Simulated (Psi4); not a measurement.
# NBrO (nitrosyl bromide): MP3/def2-TZVP

What is the vertical singlet–triplet gap of NBrO (nitrosyl bromide) at MP3/def2-TZVP? 

The results are computed with Psi4 1.11.

2 further runs of the same task are left out: 2 set aside as unsound or not needed.

## 1. The structure to begin with

NBrO: 3 atoms, total charge 0, spin state singlet. As SMILES, `O=NBr`. Geometry: relaxed at PBE0-D4/def2-TZVP.

Bond lengths: O1–N2 1.126 Å, N2–Br3 2.117 Å. Angles: O1–N2–Br3 114.9°.

## 2. A single-point energy at MP3/def2-TZVP

input.inp

```
memory 1600 mb

molecule system {
  0 1
  O      0.941780    -0.646800     0.448530
  N     -0.044940    -0.636480    -0.092930
  Br    -0.896840     1.283280    -0.355590
  symmetry c1
}

set globals {
  puream true
  e_convergence 1e-09
  d_convergence 1e-08
  scf_type pk
  num_frozen_docc 11
  mp_type conv
}

e = energy('mp3/def2-TZVP')
```

The run is started by

```sh
$ psi4 -n 1 input.inp input.out
```

input.out:

```text
[...]
  Running in c1 symmetry.
[...]
  Nuclear repulsion =  140.795785520346357
[...]
  Multiplicity = 1
[...]
  Nalpha       = 25
  Nbeta        = 25
[...]
    Number of basis functions: 110
[...]
   @RHF iter   1: -2701.35082494303742   -2.07836e+00   1.18499e-02 DIIS/ADIIS
[...]
   @RHF iter  14: -2701.67724369215875   -2.09184e-11   8.40778e-09 DIIS
[...]
    Orbital Energies [Eh]
    ---------------------
    Doubly Occupied:
       1A   -490.013941     2A    -65.156253     3A    -58.511401
       4A    -58.510009     5A    -58.509886     6A    -20.756932
       7A    -15.845546     8A     -9.829299     9A     -7.440728
      10A     -7.434682    11A     -7.434185    12A     -3.183069
      13A     -3.180426    14A     -3.179772    15A     -3.172194
      16A     -3.172179    17A     -1.694820    18A     -1.046986
      19A     -0.946718    20A     -0.775613    21A     -0.759943
      22A     -0.732921    23A     -0.416815    24A     -0.416492
      25A     -0.400641
[...]
  @RHF Final Energy: -2701.67724369215875
   => Energetics <=
    Nuclear Repulsion Energy =            140.7957855203463566
    One-Electron Energy =               -4039.9031614351065400
    Two-Electron Energy =                1197.4301322226012871
    Total Energy =                      -2701.6772436921592089
[...]
 Multipole Moments:
 ------------------------------------------------------------------------------------
     Multipole            Electronic (a.u.)      Nuclear  (a.u.)        Total (a.u.)
 ------------------------------------------------------------------------------------
 L = 1.  Multiply by 2.5417464519 to convert [e a0] to [Debye]
 Dipole X            :         -2.9991038            3.4253501            0.4262463
 Dipole Y            :          3.7957201           -4.4906636           -0.6949435
 Dipole Z            :         -0.0000000           -0.0000000           -0.0000000
 Magnitude           :                                                    0.8152499
[...]
	SCS-MP2 Total Energy (a.u.)        : -2702.36307864013361
	SOS-MP2 Total Energy (a.u.)        : -2702.34758612012229
[...]
	SOS-PI-MP2 Total Energy (a.u.)     : -2702.39915092227329
[...]
	MP2 Total Energy (a.u.)            : -2702.39406368015716
[...]
	SCS-MP3 Total Energy (a.u.)        : -2702.36004005803534
[...]
	MP3 Total Energy (a.u.)            : -2702.38190935176362
[...]
```

Wall time 28 s (1 thread of Intel Xeon Platinum 8259CL at 2.50GHz (Skylake/Cascade Lake), shared host); peak memory 1.1 GiB.

## 3. The triplet

job.in

```
memory 1.6 GB

molecule {
  0 3
  O      0.941780    -0.646800     0.448530
  N     -0.044940    -0.636480    -0.092930
  Br    -0.896840     1.283280    -0.355590
  units angstrom
  symmetry c1
  no_reorient
  no_com
}

set {
  basis def2-TZVP
  reference uhf
  puream true
  e_convergence 1e-09
  d_convergence 1e-08
  scf_type pk
  num_frozen_docc 11
  maxiter 100
  mp_type conv
}

e_tot = energy('mp3')
```

The run is started by

```sh
$ psi4 job.in job.out -n 1
```

job.out:

```text
[...]
  Running in c1 symmetry.
[...]
  Nuclear repulsion =  140.795785520346357
[...]
  Multiplicity = 3
[...]
  Nalpha       = 26
  Nbeta        = 24
[...]
    Number of basis functions: 110
[...]
   @UHF iter   1: -2701.38992444943551   -2.11746e+00   1.11399e-02 DIIS/ADIIS
[...]
   @UHF iter  22: -2701.66369323184927   -3.63798e-12   7.84623e-09 DIIS
[...]
   @S^2 Observed:                2.103554165E+00
[...]
    Orbital Energies [Eh]
    ---------------------
    Alpha Occupied:
       1A   -490.055028     2A    -65.196349     3A    -58.555987
       4A    -58.549252     5A    -58.549133     6A    -20.722513
       7A    -15.735596     8A     -9.872113     9A     -7.494716
      10A     -7.472973    11A     -7.472719    12A     -3.229621
      13A     -3.224207    14A     -3.224036    15A     -3.208144
      16A     -3.208143    17A     -1.670706    18A     -1.085991
      19A     -0.976704    20A     -0.824631    21A     -0.756310
      22A     -0.745230    23A     -0.479982    24A     -0.469624
      25A     -0.451632    26A     -0.410618
    Alpha Virtual:
[...]
  @UHF Final Energy: -2701.66369323184927
   => Energetics <=
    Nuclear Repulsion Energy =            140.7957855203463566
    One-Electron Energy =               -4039.3680851869676189
    Two-Electron Energy =                1196.9086064347716274
    Total Energy =                      -2701.6636932318497202
  UHF NO Occupations:
  HONO-2 :   24  A 1.9582996
  HONO-1 :   25  A 1.0000000
[...]
 Multipole Moments:
 ------------------------------------------------------------------------------------
     Multipole            Electronic (a.u.)      Nuclear  (a.u.)        Total (a.u.)
 ------------------------------------------------------------------------------------
 L = 1.  Multiply by 2.5417464519 to convert [e a0] to [Debye]
 Dipole X            :         45.6760044          -45.6741891            0.0018153
 Dipole Y            :        -66.7339151           66.6790619           -0.0548532
 Dipole Z            :         17.9624835          -17.9673648           -0.0048814
 Magnitude           :                                                    0.0550999
[...]
	SCS-MP2 Total Energy (a.u.)        : -2702.28144521257036
	SOS-MP2 Total Energy (a.u.)        : -2702.26579902987487
[...]
	SOS-PI-MP2 Total Energy (a.u.)     : -2702.31211486049233
[...]
	MP2 Total Energy (a.u.)            : -2702.31273757796043
[...]
	SCS-MP3 Total Energy (a.u.)        : -2702.28292403370961
[...]
	MP3 Total Energy (a.u.)            : -2702.31865286251696
[...]
```

It took 54 s on 1 thread of Intel Xeon Platinum 8259CL at 2.50GHz (Skylake/Cascade Lake), shared host; peak memory 1.1 GiB.

## 4. Outcome

Level: MP3/def2-TZVP, 11 core orbitals frozen.

| quantity | value |
| --- | --- |
| singlet: total energy | -2702.38191 Eh |
| singlet: HOMO energy (Hartree–Fock orbitals) | -10.90 eV |
| singlet: LUMO energy (Hartree–Fock orbitals) | 1.09 eV |
| singlet: HOMO–LUMO gap (Hartree–Fock orbitals) | 11.99 eV |
| singlet: correlation energy (11 core orbitals frozen) | -704.7 mEh |
| triplet: total energy | -2702.31865 Eh |
| triplet: HOMO energy (Hartree–Fock orbitals) (highest over α and β) | -11.17 eV |
| triplet: LUMO energy (Hartree–Fock orbitals) (lowest over α and β) | -0.66 eV |
| triplet: correlation energy (11 core orbitals frozen) | -655.0 mEh |
| triplet: ⟨S²⟩ of the reference determinant | 2.104 |
| vertical energy of the triplet above the singlet | 1.721 eV |

**Reading.** At this shape the triplet lies 1.72 eV (166 kJ/mol) above the singlet. ⟨S²⟩ (triplet) is 2.10 where a pure triplet has 2.00: the reference is spin-contaminated.
